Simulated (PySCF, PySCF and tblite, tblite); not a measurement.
# C5H7NS2: telling isomers apart by computed NMR, part 4 of 4

PySCF and tblite. Atoms count from 0. Earlier steps stand in the parts before.

## 16. Averages, isomer E: properties at PBE0/pcSseg-1

The job: settings as JSON, then the geometry in Å.

```
{"job": {"study": "conf", "smiles": "CSc1cc(C)sn1", "search": {"seed": 5012, "n_embed": 60, "ff_keep": 14, "window": 2.5, "nmax": 4, "temps": [250, 298.15, 350], "t_ref": 298.15, "order": 0.002}, "level": {"nmr": {"xc": "PBE0", "basis": "pcSseg-1"}}, "kind": "conf"}, "charge": 0, "multiplicity": 1}
C      3.302826     0.004798     0.543888
S      2.091547     1.183521    -0.109839
C      0.632823     0.252050     0.093993
C     -0.647544     0.737029    -0.275400
C     -1.602438    -0.195655    -0.005475
C     -3.068833    -0.134237    -0.220200
S     -0.835364    -1.592042     0.681818
N      0.669885    -0.951130     0.605666
H      3.270558    -0.900902    -0.052939
H      4.274263     0.482625     0.472066
H      3.055141    -0.218025     1.576604
H     -0.816244     1.705954    -0.705708
H     -3.343308     0.823339    -0.656077
H     -3.389963    -0.932111    -0.889048
H     -3.597763    -0.257221     0.724319
```

The program printed:

```text
conformer  sym    E(xTB)   E(DFT)   G(298.15 K)  weight  dipole/D
    1     Cs      0.000    0.000    0.000   1.0000    1.710

mean shielding (ppm) by class
class atoms           250 K   298.15 K      350 K
  0 C  0            167.147    167.147    167.147
  1 S  1            463.315    463.315    463.315
  2 C  2             17.653     17.653     17.653
  3 C  3             62.784     62.784     62.784
  4 C  4              9.839      9.839      9.839
  5 C  5            170.933    170.933    170.933
  6 S  6             100.15     100.15     100.15
  7 N  7            -36.486    -36.486    -36.486
  8 H  8,9,10        29.096     29.096     29.096
  9 H  11            24.958     24.958     24.958
 10 H  12,13,14      29.011     29.011     29.011
```

It took 23 s on 1 thread of Arm Neoverse V1, shared host. This counts the runs that the step sums up.

The search (ETKDG and KDG, MMFF94s, GFN2-xTB) embedded 60 structures, kept 1 distinct ones after the force field and 1 after xTB; 1 was carried on (window 2.5 kcal/mol at the search's own energies). Energies: PBE0/pcSseg-1 with D3(BJ).

Conformer by conformer (298 K):

| no. | group | mirror pair | ΔE xTB | ΔE DFT | ΔG | weight (%) | μ (D) | C0–S1–C2–N7 (°) | A, B, C (GHz) |
| --- | --- | --- | --- | --- | --- | --- | --- | --- | --- |
| 1 | Cs | no | 0.00 | 0.00 | 0.00 | 100.0 | 1.71 | 0 | 3.63, 0.90, 0.73 |

Energies in kcal/mol. ΔG holds xTB vibrations and rotation, symmetry numbers and mirror pairs.

Shifts against references run at the same level (13C TMS 186.9, 33S CS2 504, 15N NH3 267.7, 1H TMS 31.72 ppm of shielding), by class of atoms, at 298 K:

| atoms | environment | average |
| --- | --- | --- |
| C4 | substituted aromatic carbon next to the ring sulfur | 177.1 |
| C2 | aromatic carbon bearing sulfur | 169.3 |
| C3 | aromatic CH | 124.1 |
| C0 | methyl carbon bonded to S | 19.8 |
| C5 | methyl carbon on an aromatic ring | 16.0 |
| H11 | hydrogen on an aromatic CH | 6.76 |
| H12, H13, H14 | hydrogen on a methyl carbon on an aromatic ring | 2.71 |
| H8, H9, H10 | hydrogen on a methyl carbon bonded to S | 2.62 |
| S6 | aromatic ring sulfur | 404 |
| S1 | sulfide sulfur | 40 |
| N7 | pyridine-type nitrogen of an azole | 304.2 |

Effective distances for nuclear Overhauser effects, ⟨r⁻⁶⟩^(−1/6) over all pairs of two classes (Å): H11···H12 3.08.

## 17. Shieldings, isomer A, conformer 1: PW91/6-31G*

The job: settings as JSON, then the geometry in Å.

```
{"job": {"xc": "PW91", "basis": "6-31G*", "kind": "nmr", "pop": false}, "charge": 0, "multiplicity": 1}
C      2.914680     0.175547     0.230462
S      1.467646    -0.833247     0.651680
C      0.188367     0.204804     0.092779
S      0.428369     1.797005    -0.550541
N     -1.160637     2.044920    -0.809509
C     -1.864623     1.007265    -0.439604
C     -1.158690    -0.090232     0.088266
C     -1.757441    -1.364086     0.577150
H      3.787216    -0.399057     0.524033
H      2.927383     0.362164    -0.839668
H      2.876275     1.111436     0.780891
H     -2.933603     1.047761    -0.562160
H     -2.704783    -1.552107     0.078035
H     -1.936413    -1.310414     1.651252
H     -1.078159    -2.193767     0.391160
```

The program printed:

```text
coarse grid: 14080 points
cycle   1  E = -1045.7309368682  dE =  1.143e+00  |g| = 5.754e-01  |ddm| = 4.270e+00
cycle   2  E = -1045.4700575636  dE =  2.609e-01  |g| = 1.118e+00  |ddm| = 2.048e+00
cycle   3  E = -1045.7912125200  dE = -3.212e-01  |g| = 3.302e-01  |ddm| = 1.682e+00
cycle   4  E = -1045.8201137704  dE = -2.890e-02  |g| = 9.517e-02  |ddm| = 4.487e-01
cycle   5  E = -1045.8217624703  dE = -1.649e-03  |g| = 5.818e-02  |ddm| = 1.853e-01
cycle   6  E = -1045.8226446687  dE = -8.822e-04  |g| = 1.642e-02  |ddm| = 7.491e-02
cycle   7  E = -1045.8227052433  dE = -6.057e-05  |g| = 5.342e-03  |ddm| = 2.036e-02
cycle   8  E = -1045.8227117771  dE = -6.534e-06  |g| = 1.393e-03  |ddm| = 5.931e-03
final grid: 128128 points
cycle   9  E = -1045.6994487400  dE = -4.668e-06  |g| = 1.432e-02  |ddm| = 3.672e-02
cycle  10  E = -1045.6992949489  dE =  1.538e-04  |g| = 2.689e-02  |ddm| = 4.586e-02
cycle  11  E = -1045.6994970732  dE = -2.021e-04  |g| = 4.874e-03  |ddm| = 3.630e-02
cycle  12  E = -1045.6995041905  dE = -7.117e-06  |g| = 6.991e-04  |ddm| = 6.290e-03
cycle  13  E = -1045.6995042861  dE = -9.556e-08  |g| = 4.181e-04  |ddm| = 1.258e-03
cycle  14  E = -1045.6995043282  dE = -4.209e-08  |g| = 1.338e-04  |ddm| = 5.313e-04
cycle  15  E = -1045.6995043325  dE = -4.292e-09  |g| = 3.627e-05  |ddm| = 1.701e-04
cycle  16  E = -1045.6995043328  dE = -3.020e-10  |g| = 1.138e-05  |ddm| = 4.860e-05
converged SCF energy = -1045.6995043328

GIAO shielding tensors (ppm)
atom      isotropic    diamagn.    paramagn.     s11        s22        s33       span
  0 C      169.982     253.678     -83.696    154.968    164.845    190.133     35.165
  1 S      493.473    1059.264    -565.791    330.629    477.589    672.201    341.572
  2 C       36.076     267.647    -231.571    -19.738     18.131    109.835    129.574
  3 S      173.872    1061.712    -887.839     22.770    196.357    302.490    279.720
  4 N      -17.697     330.569    -348.266   -227.185    -57.531    231.624    458.809
  5 C       48.534     259.132    -210.598    -13.185     46.925    111.860    125.045
  6 C       74.602     248.233    -173.631     18.086     56.603    149.118    131.033
  7 C      179.714     254.001     -74.287    168.190    179.240    191.713     23.523
  8 H       29.984      29.434       0.550     24.919     27.562     37.470     12.552
  9 H       29.871      30.946      -1.076     25.837     27.847     35.929     10.092
 10 H       29.824      30.654      -0.829     25.680     27.884     35.909     10.230
 11 H       24.508      29.624      -5.116     20.882     25.634     27.007      6.125
 12 H       30.009      29.841       0.168     24.727     29.204     36.096     11.369
 13 H       30.208      30.163       0.045     26.481     27.558     36.584     10.103
 14 H       30.155      31.661      -1.507     24.479     31.760     34.224      9.745
```

Run time: 28 s. Hardware: 1 thread of Arm Neoverse V1, shared host.

In short: HOMO -5.10 eV, LUMO -1.26 eV; dipole 2.14 D.

## 18. Single-point energy, isomer A, conformer 1: revPBE/6-31+G*

The job, as its differences from that of step 17:

```diff
@@ -1,2 +1,2 @@
-{"job": {"xc": "PW91", "basis": "6-31G*", "kind": "nmr", "pop": false}, "charge": 0, "multiplicity": 1}
+{"job": {"xc": "revPBE", "basis": "6-31+G*", "kind": "sp"}, "charge": 0, "multiplicity": 1}
 C      2.914680     0.175547     0.230462
```

The program printed:

```text
coarse grid: 14080 points
cycle   1  E = -1045.6607152074  dE =  1.142e+00  |g| = 5.372e-01  |ddm| = 1.068e+01
cycle   2  E = -1045.4087587173  dE =  2.520e-01  |g| = 1.081e+00  |ddm| = 8.095e+00
cycle   3  E = -1045.7151391528  dE = -3.064e-01  |g| = 3.021e-01  |ddm| = 6.505e+00
cycle   4  E = -1045.7391676021  dE = -2.403e-02  |g| = 9.006e-02  |ddm| = 1.252e+00
cycle   5  E = -1045.7406079422  dE = -1.440e-03  |g| = 5.655e-02  |ddm| = 7.578e-01
cycle   6  E = -1045.7414450836  dE = -8.371e-04  |g| = 1.411e-02  |ddm| = 1.665e-01
cycle   7  E = -1045.7414884377  dE = -4.335e-05  |g| = 5.180e-03  |ddm| = 7.526e-02
cycle   8  E = -1045.7414946665  dE = -6.229e-06  |g| = 1.253e-03  |ddm| = 1.751e-02
final grid: 128128 points
cycle   9  E = -1045.6170768393  dE =  1.480e-05  |g| = 1.999e-02  |ddm| = 5.013e-01
cycle  10  E = -1045.6167246688  dE =  3.522e-04  |g| = 3.970e-02  |ddm| = 2.270e-01
cycle  11  E = -1045.6171717857  dE = -4.471e-04  |g| = 7.116e-03  |ddm| = 1.576e-01
cycle  12  E = -1045.6171865740  dE = -1.479e-05  |g| = 1.157e-03  |ddm| = 2.762e-02
cycle  13  E = -1045.6171868303  dE = -2.563e-07  |g| = 6.863e-04  |ddm| = 7.953e-03
cycle  14  E = -1045.6171869483  dE = -1.179e-07  |g| = 1.716e-04  |ddm| = 2.933e-03
cycle  15  E = -1045.6171869555  dE = -7.265e-09  |g| = 4.945e-05  |ddm| = 6.271e-04
cycle  16  E = -1045.6171869561  dE = -5.707e-10  |g| = 1.515e-05  |ddm| = 2.273e-04
converged SCF energy = -1045.6171869561
```

Wall time 28 s (1 thread of Arm Neoverse V1, shared host).

This run: HOMO -5.24 eV, LUMO -1.47 eV; dipole 2.33 D.

## 19. Boltzmann average, isomer A: properties at PW91/6-31G*

The job: settings as JSON, then the geometry in Å.

```
{"job": {"study": "conf", "smiles": "CSc1sncc1C", "search": {"seed": 5012, "n_embed": 60, "ff_keep": 14, "window": 2.5, "nmax": 4, "temps": [250, 298.15, 350], "t_ref": 298.15, "order": 0.002}, "level": {"nmr": {"xc": "PW91", "basis": "6-31G*"}, "sp": {"xc": "revPBE", "basis": "6-31+G*"}, "change": "PW91/6-31G*; energies revPBE/6-31+G*"}, "kind": "conf"}, "charge": 0, "multiplicity": 1}
C      2.914680     0.175547     0.230462
S      1.467646    -0.833247     0.651680
C      0.188367     0.204804     0.092779
S      0.428369     1.797005    -0.550541
N     -1.160637     2.044920    -0.809509
C     -1.864623     1.007265    -0.439604
C     -1.158690    -0.090232     0.088266
C     -1.757441    -1.364086     0.577150
H      3.787216    -0.399057     0.524033
H      2.927383     0.362164    -0.839668
H      2.876275     1.111436     0.780891
H     -2.933603     1.047761    -0.562160
H     -2.704783    -1.552107     0.078035
H     -1.936413    -1.310414     1.651252
H     -1.078159    -2.193767     0.391160
```

The program printed:

```text
conformer  sym    E(xTB)   E(DFT)   G(298.15 K)  weight  dipole/D
    1     C1      0.000    0.000    0.000   1.0000    2.329

mean shielding (ppm) by class
class atoms           250 K   298.15 K      350 K
  0 C  0            169.982    169.982    169.982
  1 S  1            493.473    493.473    493.473
  2 C  2             36.076     36.076     36.076
  3 S  3            173.872    173.872    173.872
  4 N  4            -17.697    -17.697    -17.697
  5 C  5             48.533     48.533     48.533
  6 C  6             74.602     74.602     74.602
  7 C  7            179.714    179.714    179.714
  8 H  8,9,10        29.893     29.893     29.893
  9 H  11            24.508     24.508     24.508
 10 H  12,13,14      30.124     30.124     30.124
```

Run time: 56 s. Hardware: 1 thread of Arm Neoverse V1, shared host. This counts the runs that the step sums up.

Against the first level, at 298 K (shieldings, ppm; largest changes first):

| atoms | PBE0/pcSseg-1 | PW91/6-31G* | change |
| --- | --- | --- | --- |
| S3 | 120 | 174 | +54 |
| N4 | -63.3 | -17.7 | +45.6 |
| C5 | 24.4 | 48.5 | +24.2 |
| C2 | 14.3 | 36.1 | +21.8 |
| C6 | 56.8 | 74.6 | +17.8 |
| S1 | 482 | 493 | +12 |
| C7 | 174.6 | 179.7 | +5.2 |
| C0 | 164.9 | 170.0 | +5.1 |
| H11 | 23.53 | 24.51 | +0.98 |
| H12, H13, H14 | 29.36 | 30.12 | +0.77 |

Weights: from PBE0/pcSseg-1 energies 1: 100 %; from revPBE/6-31+G* energies 1: 100 % (with a dispersion term where the level has one and the same thermal terms, so they don't follow from the SCF energies alone). Times: 27 s and 56 s.

## 20. The test of assignment

The job: settings as JSON, then the geometry in Å.

```
{"job": {"study": "set", "relation": "regioisomers", "members": [{"smiles": "[CH3:1][S:2][c:3]1[s:4][n:5][cH:6][c:7]1[CH3:8]"}, {"smiles": "[CH3:1][S:2][c:3]1[n:4][s:5][cH:6][c:7]1[CH3:8]"}, {"smiles": "[CH3:1][S:2][c:3]1[cH:4][s:5][n:6][c:7]1[CH3:8]"}, {"smiles": "[CH3:1][S:2][c:3]1[cH:4][n:5][s:6][c:7]1[CH3:8]"}, {"smiles": "[CH3:1][S:2][c:3]1[cH:4][c:5]([CH3:6])[s:7][n:8]1"}], "charge": 0, "search": {"seed": 5012, "n_embed": 60, "ff_keep": 14, "window": 2.5, "nmax": 4, "temps": [250, 298.15, 350], "t_ref": 298.15, "order": 0.002}, "level": {"nmr": {"xc": "PBE0", "basis": "pcSseg-1"}}, "dp4": {"C": [2.5, 10], "H": [0.12, 10]}, "second_levels": [{"nmr": {"xc": "PW91", "basis": "6-31G*"}, "wide": true, "sp": {"xc": "revPBE", "basis": "6-31+G*"}, "change": "PW91/6-31G*; energies revPBE/6-31+G*"}], "kind": "set"}, "charge": 0, "multiplicity": 1}
C      2.914680     0.175547     0.230462
S      1.467646    -0.833247     0.651680
C      0.188367     0.204804     0.092779
S      0.428369     1.797005    -0.550541
N     -1.160637     2.044920    -0.809509
C     -1.864623     1.007265    -0.439604
C     -1.158690    -0.090232     0.088266
C     -1.757441    -1.364086     0.577150
H      3.787216    -0.399057     0.524033
H      2.927383     0.362164    -0.839668
H      2.876275     1.111436     0.780891
H     -2.933603     1.047761    -0.562160
H     -2.704783    -1.552107     0.078035
H     -1.936413    -1.310414     1.651252
H     -1.078159    -2.193767     0.391160
```

The program printed:

```text
isomer  G rel   conformers  SMILES
A     3.971      1   CSc1sncc1C
B     0.007      1   CSc1nscc1C
C     2.267      1   CSc1csnc1C
D     4.223      1   CSc1cnsc1C
E     0.000      1   CSc1cc(C)sn1

signals of isomer A at the second level: probabilities [0.99388, 0.00605, 0.0, 4e-05, 3e-05]
```

The 5 candidates (regioisomers), with energies and dipoles from their ensembles above, at 298 K; shieldings at PBE0/pcSseg-1:

| isomer | SMILES | conformers | ΔE | ΔG | μ rms (D) |
| --- | --- | --- | --- | --- | --- |
| A | CSc1sncc1C | 1 | 3.85 | 3.97 | 2.27 |
| B | CSc1nscc1C | 1 | 0.00 | 0.01 | 1.26 |
| C | CSc1csnc1C | 1 | 2.15 | 2.27 | 3.08 |
| D | CSc1cnsc1C | 1 | 4.56 | 4.22 | 2.07 |
| E | CSc1cc(C)sn1 | 1 | 0.05 | 0.00 | 1.71 |

Energies in kcal/mol.

The signals of isomer A, computed at a second level (PW91/6-31G*), stand in for a spectrum. The test takes 5 C values, 7 H values (hydrogens on carbon alone). Each candidate's shieldings are matched to them as sorted lists by a straight-line fit, or by a shift alone where signals are few or close (slope 1; a small slope inflates the errors), and the errors are weighed by Student-t tails (C: width 2.5 ppm, H: width 0.12 ppm).

| candidate | C slope | C mean error | C largest | H slope | H mean error | H largest | P(C) | P(H) | P(all) |
| --- | --- | --- | --- | --- | --- | --- | --- | --- | --- |
| A | 1.13 | 1.0 | 2.1 | 1.04 | 0.02 | 0.02 | 99.0 | 48.9 | 99.4 |
| B | 1.10 | 2.8 | 5.8 | 0.99 | 0.02 | 0.03 | 0.9 | 34.7 | 0.6 |
| C | 1.04 | 6.2 | 12.8 | 0.87 | 0.05 | 0.06 | 0.0 | 6.8 | 0.0 |
| D | 1.09 | 3.4 | 7.9 | 0.98 | 0.07 | 0.08 | 0.1 | 2.2 | 0.0 |
| E | 1.15 | 4.0 | 7.3 | 0.74 | 0.05 | 0.06 | 0.0 | 7.4 | 0.0 |

Errors in ppm, probabilities in per cent.

## 21. What came out

The summary covers parts 1 to 4.

```
                                     quantity                                                 value
                         conformers, isomer A  1; the first in weight is no. 1 (C1), 100 % at 298 K
            root-mean-square dipole, isomer A                                                2.27 D
averaged 13C shifts, isomer A (PBE0/pcSseg-1)                   172.7, 162.5, 130.1, 22.0, 12.4 ppm
 averaged 1H shifts, isomer A (PBE0/pcSseg-1)                                  8.19, 2.56, 2.36 ppm
                         conformers, isomer B  1; the first in weight is no. 1 (Cs), 100 % at 298 K
            root-mean-square dipole, isomer B                                                1.26 D
averaged 13C shifts, isomer B (PBE0/pcSseg-1)                   169.2, 153.5, 134.6, 20.1, 13.8 ppm
 averaged 1H shifts, isomer B (PBE0/pcSseg-1)                                  8.00, 2.68, 2.40 ppm
                         conformers, isomer C  1; the first in weight is no. 1 (Cs), 100 % at 298 K
            root-mean-square dipole, isomer C                                                3.08 D
averaged 13C shifts, isomer C (PBE0/pcSseg-1)                   165.0, 142.8, 138.8, 20.8, 19.5 ppm
 averaged 1H shifts, isomer C (PBE0/pcSseg-1)                                  7.35, 2.60, 2.50 ppm
                         conformers, isomer D  1; the first in weight is no. 1 (C1), 100 % at 298 K
            root-mean-square dipole, isomer D                                                2.07 D
averaged 13C shifts, isomer D (PBE0/pcSseg-1)                   163.1, 155.1, 135.6, 20.3, 13.6 ppm
 averaged 1H shifts, isomer D (PBE0/pcSseg-1)                                  7.97, 2.61, 2.54 ppm
                         conformers, isomer E  1; the first in weight is no. 1 (Cs), 100 % at 298 K
            root-mean-square dipole, isomer E                                                1.71 D
averaged 13C shifts, isomer E (PBE0/pcSseg-1)                   177.1, 169.3, 124.1, 19.8, 16.0 ppm
 averaged 1H shifts, isomer E (PBE0/pcSseg-1)                                  6.76, 2.71, 2.62 ppm
                        lowest in free energy              B, E, within 0.5 kcal/mol of one another
                   signals of A (PW91/6-31G*)                                      best fit A, 99 %
```

In words: The search found one conformer for isomer A in the window, so the averages are its own values. The search found one conformer for isomer B in the window, so the averages are its own values. The search found one conformer for isomer C in the window, so the averages are its own values. The search found one conformer for isomer D in the window, so the averages are its own values. The search found one conformer for isomer E in the window, so the averages are its own values. Between PBE0/pcSseg-1 and PW91/6-31G*, S3 of isomer A changes most, by 54 ppm of raw shielding. The test names the right isomer, A, with 99 %. The stand-in spectrum is computed, so it shares geometries and errors with the candidates; a measured one would test harder.
